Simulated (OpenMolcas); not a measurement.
# Ho³⁺ with 6 ligands (chloride): CASSCF levels and susceptibility

Aim: the ligand-field states of Ho³⁺ in this surrounding, its lowest levels with spin-orbit coupling and its magnetic susceptibility.

Method: state-averaged CASSCF, spin-orbit coupling by RASSI with atomic mean-field integrals. Code: OpenMolcas 26.06.

### 1 The system

* Species: Ho³⁺ (holmium, Z = 67, 64 electrons)
* Basis: ANO-RCC-VDZP [7s6p4d2f1g], 176 functions with the ligands
* Scalar Hamiltonian: DKH2, point nucleus
* Inactive shells: 1s 2s 2p 3s 3p 3d 4s 4p 4d 5s 5p of the metal, and all ligand shells
* Active space: 10 electrons in 7 orbitals (4f)
* Some configurations of this space: 4f10
* Orbitals: optimised for the highest spin of each parity, averaged over all roots

Outer shells as boxes (Hund's rule):

4f10
```
4f [↑↓][↑↓][↑↓][↑ ][↑ ][↑ ][↑ ]
```

Ho³⁺ is taken with 6 ligands (chloride) in octahedron coordination (Oh) at 2.76 Å. A charge of +0.5 e stands 2.6 Å behind each ligand. Ligand basis ANO-RCC-VDZP. The distances are assumed, not relaxed.

```xyz
7

Ho    0.0000    0.0000    0.0000
Cl    2.7600    0.0000    0.0000
Cl    0.0000    2.7600    0.0000
Cl   -2.7600    0.0000    0.0000
Cl    0.0000   -2.7600    0.0000
Cl    0.0000    0.0000    2.7600
Cl    0.0000    0.0000   -2.7600
```

Each step is its own input file, run in one work folder so that later steps find the files of earlier ones. Labels, J, g values, rates, χT and fits are worked out afterwards by a script from the matrices that RASSI stores. The input lists half of the charges; inversion (Group=XYZ) makes the rest.

### 2 One- and two-electron integrals

Input file a.inp:

```
&GATEWAY
Coord
7

Ho 0.0 0.0 0.0
Cl 2.760000 0.000000 0.000000
Cl 0.000000 2.760000 0.000000
Cl -2.760000 0.000000 0.000000
Cl 0.000000 -2.760000 0.000000
Cl 0.000000 0.000000 2.760000
Cl 0.000000 0.000000 -2.760000
Basis=Ho.ANO-RCC-VDZP,Cl.ANO-RCC-VDZP
Group=XYZ
NoMove
AngMom=0.0 0.0 0.0
AMFI
RICD
XField
3 Angstrom 0
5.360000 0.000000 0.000000 0.500000
0.000000 5.360000 0.000000 0.500000
0.000000 0.000000 5.360000 0.500000
&SEWARD
```

Started as:

```bash
> OMP_NUM_THREADS=1 MOLCAS_MEM=2457 MOLCAS_PROJECT=a pymolcas a.inp > a.log
```

Output:

```text
Basis set label: HO.ANO-RCC...7S6P4D2F1G.

      Electronic valence basis set:
      ------------------
      Associated Effective Charge  67.000000 au
      Associated Actual Charge     67.000000 au
      Nuclear Model: Point charge

      Shell  nPrim  nBasis  Cartesian Spherical Contaminant
         s      25       7        X
         p      22       6        X
         d      15       4                 X
         f      11       2                 X
         g       4       1                 X
                  Relativistic Douglas-Kroll-Hess integrals:
                    - DKH order of Hamiltonian: 2
                    - DKH order of Properties : 0
                  Atomic mean-field integrals
```

### 3 Reference wave functions, quintets of even parity, 35 roots

Input file a.inp:

```
&RASSCF
FileOrb=start.orb
Symmetry=1
Spin=5
nActEl=10 0 0
Inactive=42 39
Ras2=0 7
CIRoot=35 35 1
SDav=35
CIMx=300
Iter=150 100
PrWF=0.3
OrbListing=Nothing
MaxOrb=0
LevShft=1.0
>>> COPY $Project.JobIph JOB001
```

start.orb holds start orbitals that the driver prepared beforehand, or those of the step before.

Output, shortened:

```text
[...]
      Number of active orbitals                  7
[...]
      Spin quantum number                      2.0
[...]
      Active orbitals                            0   7
[...]
      Number of CSFs                            35
      Number of root(s) required                35
[...]
      Convergence after 15 iterations
[...]
      Natural orbitals and occupation numbers for root  1
      sym 2:   1.838790   1.000000   1.161210   1.161210   1.161210   1.838790   1.838790
      Natural orbitals and occupation numbers for root  2
      sym 2:   1.168012   1.401625   1.365248   1.584849   1.052510   1.609716   1.818040
      Natural orbitals and occupation numbers for root  3
      sym 2:   1.175365   1.047678   1.819310   1.568905   1.381041   1.584232   1.423471
::    RASSCF root number  1 Total energy: -15371.85270454
::    RASSCF root number  2 Total energy: -15371.85250658
::    RASSCF root number  3 Total energy: -15371.85250658
[...]
::    RASSCF root number 27 Total energy: -15371.72514186
::    RASSCF root number 28 Total energy: -15371.72514186
::    RASSCF root number 29 Total energy: -15371.72514186
::    RASSCF root number 30 Total energy: -15371.72459312
```

### 4 Reference wave functions, triplets of even parity, 162 roots

Input file a.inp:

```
&RASSCF
FileOrb=start.orb
Symmetry=1
Spin=3
nActEl=10 0 0
Inactive=42 39
Ras2=0 7
CIRoot=162 162 1
SDav=210
CIMx=300
Iter=150 100
PrWF=0.3
OrbListing=Nothing
MaxOrb=0
CIOnly
LevShft=1.0
>>> COPY $Project.JobIph JOB002
```

Output, shortened:

```text
[...]
      Number of active orbitals                  7
[...]
      Spin quantum number                      1.0
[...]
      Active orbitals                            0   7
[...]
      Number of CSFs                           210
      Number of root(s) required               162
[...]
      Natural orbitals and occupation numbers for root  1
      sym 2:   1.412309   1.407985   1.451482   1.425778   1.417989   1.441943   1.442513
      Natural orbitals and occupation numbers for root  2
      sym 2:   1.412242   1.408016   1.451547   1.425853   1.417925   1.441915   1.442502
      Natural orbitals and occupation numbers for root  3
      sym 2:   1.448774   1.409900   1.417136   1.409420   1.416985   1.448143   1.449641
::    RASSCF root number  1 Total energy: -15371.75621718
::    RASSCF root number  2 Total energy: -15371.75621718
::    RASSCF root number  3 Total energy: -15371.75621718
[...]
::    RASSCF root number 27 Total energy: -15371.71933160
::    RASSCF root number 28 Total energy: -15371.71933160
::    RASSCF root number 29 Total energy: -15371.71924615
::    RASSCF root number 30 Total energy: -15371.71924615
```

CIOnly: the orbitals of an earlier block are kept, and only the CI is solved.

### 5 Reference wave functions, singlets of even parity, 162 roots

Input file a.inp:

```
&RASSCF
FileOrb=start.orb
Symmetry=1
Spin=1
nActEl=10 0 0
Inactive=42 39
Ras2=0 7
CIRoot=162 162 1
SDav=196
CIMx=300
Iter=150 100
PrWF=0.3
OrbListing=Nothing
MaxOrb=0
CIOnly
LevShft=1.0
>>> COPY $Project.JobIph JOB003
```

Output, shortened:

```text
[...]
      Number of active orbitals                  7
[...]
      Spin quantum number                      0.0
[...]
      Active orbitals                            0   7
[...]
      Number of CSFs                           196
      Number of root(s) required               162
[...]
      Natural orbitals and occupation numbers for root  1
      sym 2:   1.275540   1.119625   1.621803   1.277392   1.312840   1.653914   1.738885
      Natural orbitals and occupation numbers for root  2
      sym 2:   1.737023   1.119691   1.312944   1.276626   1.275951   1.655238   1.622527
      Natural orbitals and occupation numbers for root  3
      sym 2:   1.657029   1.120573   1.273951   1.314199   1.273879   1.707360   1.653008
::    RASSCF root number  1 Total energy: -15371.69766024
::    RASSCF root number  2 Total energy: -15371.69766024
::    RASSCF root number  3 Total energy: -15371.69766024
[...]
::    RASSCF root number 27 Total energy: -15371.66640640
::    RASSCF root number 28 Total energy: -15371.66640640
::    RASSCF root number 29 Total energy: -15371.66590537
::    RASSCF root number 30 Total energy: -15371.66590537
```

CIOnly: the orbitals of an earlier block are kept, and only the CI is solved.

### 6 State interaction with spin-orbit coupling

Input file a.inp:

```
&RASSI
NrOfJobIphs=3 30 106 31
1 2 3 4 5 6 7 8 9 10 11 12 13 14 15 16 17 18 19 20 21 22 23 24 25 26 27
28 29 30
1 2 3 4 5 6 7 8 9 10 11 12 13 14 15 16 17 18 19 20 21 22 23 24 25 26 27
28 29 30 31 32 33 34 35 36 37 38 39 40 41 42 43 44 45 46 47 48 49 50 51
52 53 54 55 56 57 58 59 60 61 62 63 64 65 66 67 68 69 70 71 72 73 74 75
76 77 78 79 80 81 82 83 84 85 86 87 88 89 90 91 92 93 94 95 96 97 98 99
100 101 102 103 104 105 106
1 2 3 4 5 6 7 8 9 10 11 12 13 14 15 16 17 18 19 20 21 22 23 24 25 26 27
28 29 30 31
IphNames
JOB001
JOB002
JOB003
EJob
SpinOrbit
DIPRint=1.0
SOCoupling=1000.0
Subsets=2
Property=9
'ANGMOM' 1 'ANGMOM' 2 'ANGMOM' 3 'MLTPL  1' 1 'MLTPL  1' 2 'MLTPL  1' 3
'AMFI' 1 'AMFI' 2 'AMFI' 3
SOProperty=3
'ANGMOM' 1 'ANGMOM' 2 'ANGMOM' 3
```

Output:

```text
SPIN-FREE ENERGIES:
  (Shifted by EMIN (a.u.) =     -15371.8527045433)

 SF State       Relative EMIN(au)   Rel lowest level(eV)    D:o, cm**(-1)

     1             0.0000000000        0.0000000000              0.0000
     2             0.0001979611        0.0053867964             43.4474
     3             0.0001979611        0.0053867964             43.4474
     4             0.0001979611        0.0053867964             43.4474
     5             0.0003572880        0.0097223012             78.4156
     6             0.0003572880        0.0097223012             78.4156
     7             0.0006953411        0.0189211959            152.6097
     8             0.0006953411        0.0189211959            152.6097
     9             0.0006953411        0.0189211959            152.6097
    10             0.0007423763        0.0202010870            162.9328
    11             0.0008054642        0.0219177986            176.7790
    12             0.0008054642        0.0219177986            176.7790
    13             0.0008054642        0.0219177986            176.7790
    14             0.0809376974        2.2024269459          17763.7713
    15             0.0809376974        2.2024269459          17763.7713
    16             0.0809376974        2.2024269459          17763.7713
    17             0.0811522368        2.2082648605          17810.8573
    18             0.0812877047        2.2119511301          17840.5890
    19             0.0812877047        2.2119511301          17840.5890
    20             0.0812877047        2.2119511301          17840.5890
    21             0.0814072113        2.2152030711          17866.8177
    31             0.0964873730        2.6255551736          21176.5306
    32             0.0964873730        2.6255551736          21176.5306
    33             0.0964873730        2.6255551736          21176.5306
    34             0.0964875655        2.6255604116          21176.5729
    35             0.0964875655        2.6255604116          21176.5729
    36             0.0964875655        2.6255604116          21176.5729
    37             0.0965746234        2.6279293783          21195.6799
    38             0.0965768751        2.6279906512          21196.1741
    39             0.0965768751        2.6279906512          21196.1741
    40             0.0965768751        2.6279906512          21196.1741
    41             0.0965785026        2.6280349377          21196.5313
    42             0.0965785026        2.6280349377          21196.5313
    43             0.0965962915        2.6285189971          21200.4355
    44             0.0965962915        2.6285189971          21200.4355
    45             0.0965962915        2.6285189971          21200.4355
    46             0.1231441219        3.3509222646          27027.0108
    47             0.1231441219        3.3509222646          27027.0108
    48             0.1231441219        3.3509222646          27027.0108
    49             0.1231530389        3.3511649096          27028.9678
Eigenvalues of complex Hamiltonian:
   -----------------------------------
  (Shifted by EMIN (a.u.) =     -15371.8527045433)

 SO State       Relative EMIN(au)   Rel lowest level(eV)    D:o, cm**(-1)

     1            -0.0364811072        0.0000000001              0.0000
     2            -0.0364811072        0.0000000000              0.0000
     3            -0.0364583220        0.0006200158              5.0008
     4            -0.0364583220        0.0006200157              5.0008
     5            -0.0364583220        0.0006200157              5.0008
     6            -0.0363834470        0.0026574682             21.4339
     7            -0.0361289114        0.0095837342             77.2980
     8            -0.0361289114        0.0095837343             77.2980
     9            -0.0361289114        0.0095837342             77.2980
    10            -0.0360566954        0.0115488322             93.1476
    11            -0.0360566954        0.0115488322             93.1476
    12            -0.0360566954        0.0115488321             93.1476
    13            -0.0360027424        0.0130169684            104.9889
    14            -0.0360027424        0.0130169683            104.9889
    15            -0.0359862185        0.0134666073            108.6155
    16            -0.0359862185        0.0134666073            108.6155
    17            -0.0359862185        0.0134666073            108.6155
    18            -0.0128063020        0.6442242680           5196.0191
    19            -0.0128063020        0.6442242680           5196.0191
    20            -0.0128063020        0.6442242678           5196.0191
    21            -0.0128051663        0.6442551716           5196.2684
    22            -0.0128051663        0.6442551717           5196.2684
    23            -0.0128051663        0.6442551716           5196.2684
    24            -0.0126358517        0.6488624569           5233.4287
    25            -0.0126169819        0.6493759303           5237.5701
    26            -0.0126169819        0.6493759302           5237.5701
    27            -0.0126169819        0.6493759302           5237.5701
    28            -0.0126035096        0.6497425315           5240.5269
    29            -0.0126035096        0.6497425316           5240.5269
    30            -0.0125571678        0.6510035557           5250.6978
    31            -0.0125571678        0.6510035557           5250.6978
    32            -0.0125571678        0.6510035558           5250.6978
    33             0.0042685797        1.1088554680           8943.5225
    34             0.0042685797        1.1088554680           8943.5225
    35             0.0042825983        1.1092369336           8946.5992
    36             0.0042825983        1.1092369336           8946.5992
    37             0.0042825983        1.1092369337           8946.5992
    38             0.0043627922        1.1114191209           8964.1998
    39             0.0044172326        1.1129005205           8976.1480
    40             0.0044172326        1.1129005204           8976.1480
    41             0.0044172326        1.1129005204           8976.1480
Weights of the five most important spin-orbit-free states for each spin-orbit state.

 SO State  Total energy (au)           Spin-free states, spin, and weights
 -------------------------------------------------------------------------------------------------------
    1        -0.036481       4 2.0  0.2955    1 2.0  0.2508    2 2.0  0.1058    5 2.0  0.1000    6 2.0  0.1000
    2        -0.036481       1 2.0  0.2508    3 2.0  0.2473    2 2.0  0.2021    5 2.0  0.1000    6 2.0  0.1000
    3        -0.036458       4 2.0  0.4180    6 2.0  0.2459    1 2.0  0.2050    2 2.0  0.0230   32 1.0  0.0155
    4        -0.036458       3 2.0  0.3693    1 2.0  0.2050    5 2.0  0.1610    6 2.0  0.0894    2 2.0  0.0678
    5        -0.036458       2 2.0  0.3563    5 2.0  0.2101    1 2.0  0.2050    3 2.0  0.0717    6 2.0  0.0403
    6        -0.036383       6 2.0  0.2388    5 2.0  0.2388    4 2.0  0.1433    2 2.0  0.1433    3 2.0  0.1433
    7        -0.036129       7 2.0  0.1426   12 2.0  0.1266   13 2.0  0.1122    8 2.0  0.1027    3 2.0  0.0812
    8        -0.036129      11 2.0  0.1667    8 2.0  0.1331    7 2.0  0.1025    3 2.0  0.0826    9 2.0  0.0807
    9        -0.036129       9 2.0  0.1647   12 2.0  0.1199   13 2.0  0.1029    4 2.0  0.0877    8 2.0  0.0804
   10        -0.036057       8 2.0  0.1743   10 2.0  0.1545    7 2.0  0.1191    9 2.0  0.1099   13 2.0  0.1097
   11        -0.036057       8 2.0  0.1748   10 2.0  0.1545    9 2.0  0.1244    7 2.0  0.1041   12 2.0  0.1015
   12        -0.036057       7 2.0  0.1801   11 2.0  0.1780    9 2.0  0.1689   10 2.0  0.1545    4 2.0  0.0631
```

These steps: 1.7 min of run time, 1 thread of Arm Neoverse V2, shared host.

Spin-free states, with their symmetry labels:

| state | degeneracy | E (cm-1) |
| --- | --- | --- |
| 5A2 | 1 | 0 |
| 5T2 | 3 | 43 |
| 5E | 2 | 78 |
| 5T1 | 3 | 153 |
| 5A1 | 1 | 163 |
| 5T2 | 3 | 177 |
| 5T1 | 3 | 17764 |
| 5A1 | 1 | 17811 |
| 5T2 | 3 | 17841 |
| 5A2 | 1 | 17867 |
| triplet | 6 | 21177 |
| 3A2 | 1 | 21196 |
| triplet | 5 | 21196 |
| 3T1 | 3 | 21200 |
| 3T2 | 3 | 27027 |
| 3T1 | 3 | 27029 |
| 3E | 2 | 27104 |
| 3T1 | 3 | 27114 |
| 5T2 | 3 | 27807 |
| 5E | 2 | 27910 |
| 5T1 | 3 | 27997 |
| 5A1 | 1 | 28117 |
| 3E | 2 | 29272 |
| 3T2 | 3 | 29291 |

With spin-orbit coupling:

```tsv
E (cm-1)	Degeneracy	Label	2S+1
0.0	2	E	5
5.0	3	T1	5
21.4	1	A1	5
77.3	3	T1	5
93.1	3	T2	5
105.0	2	E	5
108.6	3	T2	5
5196	3	T1	5
5196	3	T2	5
5233	1	A2	5
5238	3	T2	5
5241	2	E	5
5251	3	T1	5
8944	2	E	5
8947	3	T2	5
8964	1	A2	5
8976	3	T2	5
8983	3	T1	5
8990	1	A1	5
11720	3	T1	5
11740	3	T2	5
11752	2	E	5
11759	3	T1	5
13887	2	E	5
```

The table of states holds 24 of 69 computed; the rest, higher up, is left out.

Powder χT (cm³ K/mol): 6.67 at 2 K, 10.47 at 5 K, 11.74 at 10 K, 12.49 at 20 K, 13.33 at 50 K, 13.72 at 100 K, 13.81 at 150 K, 13.85 at 200 K, 13.87 at 250 K, 13.88 at 300 K.

The orbitals of the open shell are 100 to 100 % metal; the Mulliken charge of the metal is +2.04 e.

Stevens parameters of the J = 8 multiplet, 109 cm⁻¹ wide (cm⁻¹): B40 = -2.051e-03, B44 = -1.025e-02, B60 = -6.476e-06, B64 = 1.361e-04.

### 7 Summary of results

| quantity | value |
| --- | --- |
| method | CASSCF |
| spin-free ground state | 5A2, 1-fold in its orbital part |
| first state of the same spin within the active space | 5T2 at 43.4 cm⁻¹ |
| lowest level | 2-fold E, g = 0.00, 0.00, 0.00 |
| next level | 5.0 cm⁻¹ |
| χT at 300 K | 13.88 cm³ K/mol |
| effective moment at 300 K | 10.54 μB |

In words: The spin-free ground state (5A2) is 1-fold and keeps the highest spin of the shell. The triplets, singlets rest on orbitals optimised for another spin in at least one step, which raises them against the optimised states. Not all states of the active space went into the spin-orbit step. High states of lower spin are left out of the spin-orbit mixing, and CASSCF puts spin-flip levels too high. 
